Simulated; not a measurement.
# A two-dimensional sheet of Nb₂S₂N of the M2XT2-hcp type: a line through a two-coordinate scan

One line of a two-coordinate grid on a two-dimensional sheet of Nb₂S₂N of the M2XT2-hcp type (5 atoms in the cell): lattice constant a of the sheet (both vectors scaled alike) is varied, at thickness: height of S4 above S5, all heights scaled alike = 5.727 Å.

Program: an electronic-structure code. Level of theory: DFT PBE+D3(BJ), scalar-relativistic, plane waves, PAW. These are calculated values, not measurements.

19 further runs of the same task are left out: 19 set aside as unsound or not needed.

## 1. Starting point

The structure is trigonal, space group P-3m1 (No. 164). The conventional cell has a = 3.006 Å, b = 3.006 Å, c = 36.112 Å, α = 90.00°, β = 90.00°, γ = 120.00°. Nb (site symmetry 3m) is surrounded by 3 N at 2.15 Å and 3 S at 2.36 Å. N (site symmetry -3m) has 6 Nb at 2.15 Å as nearest neighbours. S (site symmetry 3m) has 3 Nb at 2.36 Å as nearest neighbours.

Coordinates:

```cif
data_structure
_symmetry_space_group_name_H-M 'P 1'
_symmetry_Int_Tables_number 1
_cell_length_a 3.0060
_cell_length_b 3.0060
_cell_length_c 36.1122
_cell_angle_alpha 90.000
_cell_angle_beta 90.000
_cell_angle_gamma 120.000
_cell_volume 282.59
loop_
_atom_site_label
_atom_site_type_symbol
_atom_site_fract_x
_atom_site_fract_y
_atom_site_fract_z
_atom_site_occupancy
Nb1 Nb 0.33333 0.66667 0.50576 1
Nb2 Nb 0.66667 0.33333 0.43575 1
N1 N 0.00000 0.00000 0.47075 1
S1 S 0.00000 0.00000 0.55005 1
S2 S 0.00000 0.00000 0.39146 1
```

This is the geometry of the first run shown, built on a cell relaxed beforehand with the same method.

## 2. The scan

Atoms count from 1 in the order of the input.

The lattice constant and the thickness of a sheet are varied, nothing relaxed.

The axes are (1) lattice constant a of the sheet (both vectors scaled alike): 7 values from 3.006 to 3.256 Å; (2) thickness: height of S4 above S5, all heights scaled alike: 7 values from 5.624 to 6.241 Å.

Nothing else is relaxed. Points are written as (first, second).

## 3. Point (3.006 Å, 5.727 Å)

Along c the cell is not periodic, so the sheet has no images above or below.

input.yaml

```yaml
crystal:
  lattice:
    - [3.006, 0.0, 0.0]
    - [-1.503, 2.6032723638, 0.0]
    - [0.0, 0.0, 36.1122373112]
  atoms:
    - { symbol: Nb, position: [0.3333333333, 0.6666666667, 0.5057621992] }
    - { symbol: Nb, position: [0.6666666667, 0.3333333333, 0.4357468994] }
    - { symbol: "N", position: [0.0, 0.0, 0.4707545493] }
    - { symbol: S, position: [0.0, 0.0, 0.5500489994] }
    - { symbol: S, position: [0.0, 0.0, 0.3914600992] }
  periodic: [true, true, false]
basis:
  ecutwfc: 420
kpoints:
  mp_grid: { grid: [15, 15, 1] }
hamiltonian:
  xc: pbe
  dispersion: d3bj
scf:
  occupations: { method: gaussian, width: 0.1 }
output:
  forces: true
  stress: true
  eigenvalues: true
```

Command:

```bash
$ dft run input.yaml --threads 1 --pin off --max-ram 3072MiB --backend cpu --events-out ev --progress --plain --runs-dir out
```

Output, shortened:

```text
Warning: RAYON_NUM_THREADS=1 ignored (pool sized by the plan → 1); use --threads N
[...]
Pseudopotentials: kind: paw
Pseudopotential: Nb, paw, valence charge 13, recommended cutoff 420 eV (normal), Nb.paw
Pseudopotential: N, paw, valence charge 5, recommended cutoff 420 eV (normal), N.paw
Pseudopotential: S, paw, valence charge 6, recommended cutoff 420 eV (normal), S.paw
Functional definition: PBE
[...]
Crystal: 5 atoms, lattice volume = 282.594 Å³
Basis set: ecut = 420 eV, 5317 PW (Γ), exchange–correlation on 48×48×486 points (8 copies of the dense FFT grid, shifted against one another)
Bands: 27, of which v1, the nominal top of the filled ones, is band 22 counted from 1 (21 counted from 0)
Symmetry: 12 space group operations
Space group: P-3m1 (ITA 164), of the structure as read, at distance tolerance 6.6e-5 Å
k-points: 27 of 225
[...]
SCF iter   1: F=—  HF=-11299.364821 eV  |F-HF|=—  |Δ(HF+E_count)|=         —  Δρ=5.49e-3  dr2=3.00e-1  ethr=1.77e-3  ⟨swp⟩=14.2  Hψ=6200  notcnv=0
[...]
SCF iter   8: F=-11299.336345 eV  HF=-11299.336345 eV  |F-HF|=1.09e-7  |Δ(HF+E_count)|=   1.04e-6  Δρ=3.59e-6  dr2=2.19e-8  ethr=2.33e-10  ⟨swp⟩=20.2  Hψ=5633  notcnv=0
[...]
SCF converged after 8 iterations
Free energy (F): -11299.336345 eV
[...]
E sigma→0 (E₀):  -11299.331725 eV
Entropy (-TS):   -0.009241 eV (-1.848 meV/atom)
Fermi energy:    -5.615700 eV
[...]
--- Forces (eV/Å), atoms counted from 1 ---
  atom   1  Nb     0.00000000     0.00000000    -0.14154463
  atom   2  Nb    -0.00000000    -0.00000000     0.14154463
  atom   3  N      0.00000000     0.00000000     0.00000000
  atom   4  S      0.00000000     0.00000000     2.15416124
  atom   5  S     -0.00000000    -0.00000000    -2.15416124
[...]
--- 2D stress c σ (N/m, compression-positive) ---
       23.982967       0.000000       0.000000
        0.000000      23.982967       0.000000
        0.000000       0.000000       0.000000
  P = ½ c Tr σ = 23.9830 N/m
--- Band table (eV; the first three rows and the last of 27) ---
[...]
```

Wall time 14 s (1 thread of Intel Xeon Platinum 8375C at 2.90GHz (Ice Lake), shared host); peak memory 0.6 GiB.

Read from this run: work function 5.62 eV.

## 4. Grid point (3.089 Å, 5.727 Å)

Edit input.yaml of step 3 so:

```diff
@@ -2,4 +2,4 @@
   lattice:
-    - [3.006, 0.0, 0.0]
-    - [-1.503, 2.6032723638, 0.0]
+    - [3.089, 0.0, 0.0]
+    - [-1.5445, 2.6751524723, 0.0]
     - [0.0, 0.0, 36.1122373112]
```

Command:

```bash
$ dft run input.yaml --threads 1 --pin off --max-ram 3072MiB --backend cpu --events-out ev --progress --plain --runs-dir out
```

Output, shortened:

```text
[...]
SCF converged after 8 iterations
Free energy (F): -11299.788461 eV
[...]
E sigma→0 (E₀):  -11299.781568 eV
Entropy (-TS):   -0.013787 eV (-2.757 meV/atom)
Fermi energy:    -5.636177 eV
[...]
--- Forces (eV/Å), atoms counted from 1 ---
  atom   1  Nb     0.00000000     0.00000000    -0.15250584
  atom   2  Nb    -0.00000000    -0.00000000     0.15250584
  atom   3  N     -0.00000000     0.00000000     0.00000000
  atom   4  S      0.00000000     0.00000000     1.48668690
  atom   5  S     -0.00000000    -0.00000000    -1.48668690
[...]
--- 2D stress c σ (N/m, compression-positive) ---
        9.738829      -0.000000       0.000000
        0.000000       9.738829       0.000000
        0.000000       0.000000       0.000000
  P = ½ c Tr σ = 9.7388 N/m
--- Band table (eV; the first three rows and the last of 27) ---
[...]
```

Run time: 13 s. Hardware: 1 thread of Intel Xeon Platinum 8375C at 2.90GHz (Ice Lake), shared host; peak memory 0.61 GiB.

Read from this run: work function 5.64 eV.

## 5. Point (3.131 Å, 5.727 Å)

Edit input.yaml of step 4 so:

```diff
@@ -2,4 +2,4 @@
   lattice:
-    - [3.089, 0.0, 0.0]
-    - [-1.5445, 2.6751524723, 0.0]
+    - [3.131, 0.0, 0.0]
+    - [-1.5655, 2.7115255392, 0.0]
     - [0.0, 0.0, 36.1122373112]
```

Command:

```bash
$ dft run input.yaml --threads 1 --pin off --max-ram 3072MiB --backend cpu --events-out ev --progress --plain --runs-dir out
```

Output, shortened:

```text
[...]
SCF converged after 7 iterations
Free energy (F): -11299.883052 eV
[...]
E sigma→0 (E₀):  -11299.874715 eV
Entropy (-TS):   -0.016674 eV (-3.335 meV/atom)
Fermi energy:    -5.642561 eV
[...]
--- Forces (eV/Å), atoms counted from 1 ---
  atom   1  Nb     0.00000000    -0.00000000    -0.17406722
  atom   2  Nb     0.00000000     0.00000000     0.17406722
  atom   3  N     -0.00000000     0.00000000     0.00000000
  atom   4  S      0.00000000    -0.00000000     1.18483490
  atom   5  S     -0.00000000     0.00000000    -1.18483490
[...]
--- 2D stress c σ (N/m, compression-positive) ---
        3.803337       0.000000       0.000000
        0.000000       3.803337       0.000000
        0.000000       0.000000       0.000000
  P = ½ c Tr σ = 3.8033 N/m
--- Band table (eV; the first three rows and the last of 27) ---
[...]
```

Wall time 14 s (1 thread of Intel Xeon Platinum 8375C at 2.90GHz (Ice Lake), shared host); peak memory 0.62 GiB.

From the log: work function 5.64 eV.

## 6. Point (3.172 Å, 5.727 Å)

Edit input.yaml of step 5 so:

```diff
@@ -2,4 +2,4 @@
   lattice:
-    - [3.131, 0.0, 0.0]
-    - [-1.5655, 2.7115255392, 0.0]
+    - [3.172, 0.0, 0.0]
+    - [-1.586, 2.7470325808, 0.0]
     - [0.0, 0.0, 36.1122373112]
```

Command:

```bash
$ dft run input.yaml --threads 1 --pin off --max-ram 3072MiB --backend cpu --events-out ev --progress --plain --runs-dir out
```

Output, shortened:

```text
[...]
SCF converged after 7 iterations
Free energy (F): -11299.899839 eV
[...]
E sigma→0 (E₀):  -11299.890244 eV
Entropy (-TS):   -0.019189 eV (-3.838 meV/atom)
Fermi energy:    -5.642906 eV
[...]
--- Forces (eV/Å), atoms counted from 1 ---
  atom   1  Nb    -0.00000000     0.00000000    -0.19219341
  atom   2  Nb    -0.00000000    -0.00000000     0.19219341
  atom   3  N     -0.00000000     0.00000000     0.00000000
  atom   4  S      0.00000000     0.00000000     0.90603957
  atom   5  S     -0.00000000    -0.00000000    -0.90603957
[...]
--- 2D stress c σ (N/m, compression-positive) ---
       -1.278686      -0.000000      -0.000000
       -0.000000      -1.278686       0.000000
        0.000000       0.000000       0.000000
  P = ½ c Tr σ = -1.2787 N/m
--- Band table (eV; the first three rows and the last of 27) ---
[...]
```

Run time: 16 s. Hardware: 1 thread of Intel Xeon Platinum 8375C at 2.90GHz (Ice Lake), shared host; peak memory 0.62 GiB.

Read from this run: work function 5.64 eV.

## 7. The run at (3.214 Å, 5.727 Å)

Edit input.yaml of step 6 so:

```diff
@@ -2,4 +2,4 @@
   lattice:
-    - [3.172, 0.0, 0.0]
-    - [-1.586, 2.7470325808, 0.0]
+    - [3.214, 0.0, 0.0]
+    - [-1.607, 2.7834056478, 0.0]
     - [0.0, 0.0, 36.1122373112]
@@ -25 +25,5 @@
   eigenvalues: true
+  write_density: true
+  write_potential: true
+  elf: true
+  volumetric_format: npy
```

Command:

```bash
$ dft run input.yaml --threads 1 --pin off --max-ram 3072MiB --backend cpu --events-out ev --progress --plain --runs-dir out
```

Output, shortened:

```text
Warning: RAYON_NUM_THREADS=1 ignored (pool sized by the plan → 1); use --threads N
[...]
[... 5 set-up lines as earlier in the session ...]
[...]
Crystal: 5 atoms, lattice volume = 323.055 Å³
Basis set: ecut = 420 eV, 6445 PW (Γ), exchange–correlation on 48×48×486 points (8 copies of the dense FFT grid, shifted against one another)
Bands: 27, of which v1, the nominal top of the filled ones, is band 22 counted from 1 (21 counted from 0)
[... 1 set-up line as earlier in the session ...]
Space group: P-3m1 (ITA 164), of the structure as read, at distance tolerance 6.9e-5 Å
k-points: 27 of 225
[...]
SCF iter   1: F=—  HF=-11299.859130 eV  |F-HF|=—  |Δ(HF+E_count)|=         —  Δρ=4.48e-3  dr2=1.46e-1  ethr=1.77e-3  ⟨swp⟩=14.0  Hψ=5742  notcnv=0
[...]
SCF iter   7: F=-11299.847326 eV  HF=-11299.847326 eV  |F-HF|=5.05e-7  |Δ(HF+E_count)|=   1.37e-6  Δρ=4.59e-6  dr2=4.56e-8  ethr=2.33e-10  ⟨swp⟩=26.7  Hψ=9755  notcnv=0
[...]
WARN: The input density's exchange-correlation potential varies sharply where the density is thin. Do not read a vacuum level from v_tot or v_xc, or from such a field of the output density. On a cell that repeats whose density bears no net charge and no dipole along the vacuum's axis use [...]
SCF converged after 7 iterations
Free energy (F): -11299.847326 eV
[...]
E sigma→0 (E₀):  -11299.836488 eV
Entropy (-TS):   -0.021676 eV (-4.335 meV/atom)
Fermi energy:    -5.636974 eV
[...]
--- Forces (eV/Å), atoms counted from 1 ---
  atom   1  Nb     0.00000000     0.00000000    -0.19359262
  atom   2  Nb     0.00000000    -0.00000000     0.19359262
  atom   3  N      0.00000000     0.00000000     0.00000000
  atom   4  S      0.00000000     0.00000000     0.63458034
  atom   5  S     -0.00000000    -0.00000000    -0.63458034
[...]
--- 2D stress c σ (N/m, compression-positive) ---
       -5.859524       0.000000       0.000000
        0.000000      -5.859524       0.000000
        0.000000       0.000000       0.000000
  P = ½ c Tr σ = -5.8595 N/m
--- Band table (eV; the first three rows and the last of 27) ---
[...]
```

Wall time 18 s (1 thread of Intel Xeon Platinum 8375C at 2.90GHz (Ice Lake), shared host); peak memory 0.62 GiB.

From the log: work function 5.64 eV.

Density in a lattice plane of the grid's cell (edges 3.21 and 36.11 Å, at 0.000 of the third edge), which holds N and S.

Ten even steps from ' ' (0.00 e/Å³) to '@' (1.12 e/Å³):
```
            
            
            
            
            
            
            
            
  @@--..--@@
--::--**--::
%%++------++
++@@--..--@@
            
            
            
            
            
            
            
            
```
Columns run along the first of these edges and rows up along the second, over one cell in 6 and 20 even steps from the bottom left corner. Atoms in the plane (fractional): N at (0.00, 0.47), S at (0.00, 0.55), S at (0.00, 0.39).

ELF in the same plane.

Values, 12 rows by 6 columns:
```
0.00 0.00 0.00 0.00 0.00 0.00
0.00 0.00 0.00 0.00 0.00 0.00
0.00 0.00 0.00 0.00 0.00 0.00
0.00 0.00 0.00 0.00 0.00 0.00
0.92 0.86 0.37 0.02 0.37 0.86
0.37 0.24 0.18 0.41 0.18 0.24
0.69 0.68 0.29 0.10 0.29 0.68
0.45 0.30 0.04 0.00 0.04 0.30
0.00 0.00 0.00 0.00 0.00 0.00
0.00 0.00 0.00 0.00 0.00 0.00
0.00 0.00 0.00 0.00 0.00 0.00
0.00 0.00 0.00 0.00 0.00 0.00
```
Columns run along the first of these edges and rows up along the second, over one cell in 6 and 12 even steps from the bottom left corner. Atoms in the plane (fractional): N at (0.00, 0.47), S at (0.00, 0.55), S at (0.00, 0.39).

Both are smooth fields of the valence electrons: close to the nuclei they are not physical.

The highest ELF values outside the cores: 0.96 beside S, off the lines to its neighbours, 0.9 Å from S; 0.86 on the S–Nb line, 0.9 Å from S; 0.81 in the shell around N, 0.7 Å from N.

## 8. Point (3.256 Å, 5.727 Å)

Edit input.yaml of step 7 so:

```diff
@@ -2,4 +2,4 @@
   lattice:
-    - [3.214, 0.0, 0.0]
-    - [-1.607, 2.7834056478, 0.0]
+    - [3.256, 0.0, 0.0]
+    - [-1.628, 2.8197787147, 0.0]
     - [0.0, 0.0, 36.1122373112]
@@ -25,5 +25 @@
   eigenvalues: true
-  write_density: true
-  write_potential: true
-  elf: true
-  volumetric_format: npy
```

Command:

```bash
$ dft run input.yaml --threads 1 --pin off --max-ram 3072MiB --backend cpu --events-out ev --progress --plain --runs-dir out
```

Output, shortened:

```text
Warning: RAYON_NUM_THREADS=1 ignored (pool sized by the plan → 1); use --threads N
[...]
[... 5 set-up lines as earlier in the session ...]
[...]
Crystal: 5 atoms, lattice volume = 331.554 Å³
Basis set: ecut = 420 eV, 6577 PW (Γ), exchange–correlation on 48×48×486 points (8 copies of the dense FFT grid, shifted against one another)
Bands: 27, of which v1, the nominal top of the filled ones, is band 22 counted from 1 (21 counted from 0)
[... 2 set-up lines as earlier in the session ...]
k-points: 27 of 225
[...]
SCF iter   1: F=—  HF=-11299.739547 eV  |F-HF|=—  |Δ(HF+E_count)|=         —  Δρ=4.25e-3  dr2=1.15e-1  ethr=1.77e-3  ⟨swp⟩=14.0  Hψ=5738  notcnv=0
[...]
SCF iter   7: F=-11299.731003 eV  HF=-11299.731003 eV  |F-HF|=1.28e-7  |Δ(HF+E_count)|=   7.57e-7  Δρ=4.52e-6  dr2=8.44e-8  ethr=2.33e-10  ⟨swp⟩=18.1  Hψ=5469  notcnv=0
[...]
SCF converged after 7 iterations
Free energy (F): -11299.731003 eV
[...]
E sigma→0 (E₀):  -11299.718582 eV
Entropy (-TS):   -0.024841 eV (-4.968 meV/atom)
Fermi energy:    -5.628306 eV
[...]
--- Forces (eV/Å), atoms counted from 1 ---
  atom   1  Nb     0.00000000     0.00000000    -0.17922767
  atom   2  Nb     0.00000000    -0.00000000     0.17922767
  atom   3  N      0.00000000    -0.00000000     0.00000000
  atom   4  S      0.00000000     0.00000000     0.37878566
  atom   5  S     -0.00000000    -0.00000000    -0.37878566
[...]
--- 2D stress c σ (N/m, compression-positive) ---
       -9.880702       0.000000       0.000000
        0.000000      -9.880702       0.000000
        0.000000       0.000000       0.000000
  P = ½ c Tr σ = -9.8807 N/m
--- Band table (eV; the first three rows and the last of 27) ---
[...]
```

Wall time 14 s (1 thread of Intel Xeon Platinum 8375C at 2.90GHz (Ice Lake), shared host); peak memory 0.63 GiB.

Read from this run: work function 5.63 eV.

## 9. Results

```
lattice constant a of the sheet (both vectors scaled alike) (Å)  step  energy (meV/atom)  slope (meV/atom per Å)
                                                          3.006     3                113                   −1559
                                                          3.047     –                 59                   −1087
                                                          3.089     4                 22                    −650
                                                          3.131     5                3.4                    −257
                                                          3.172     6                  0                      88
                                                          3.214     7                 11                     407
                                                          3.256     8                 34                     696
```

Energies count from the lowest point of the line. Rows without a step come from runs not printed here or follow by symmetry. Slopes come from the forces (and the stress, where the cell changes), not from differences of energies.

In words: The lowest point of the line is at 3.172 Å. A fit to energies and slopes at the lowest point and its two neighbours puts the minimum at 3.1611 Å, with a curvature of about 8200 meV/atom per Å². The highest point computed, at 3.006 Å, lies 113 meV/atom above the lowest. This is one cut through a surface in two coordinates; the map's lowest point lies off it. The final runs have no spin polarisation, so no magnetic state was tried and one may lie lower.
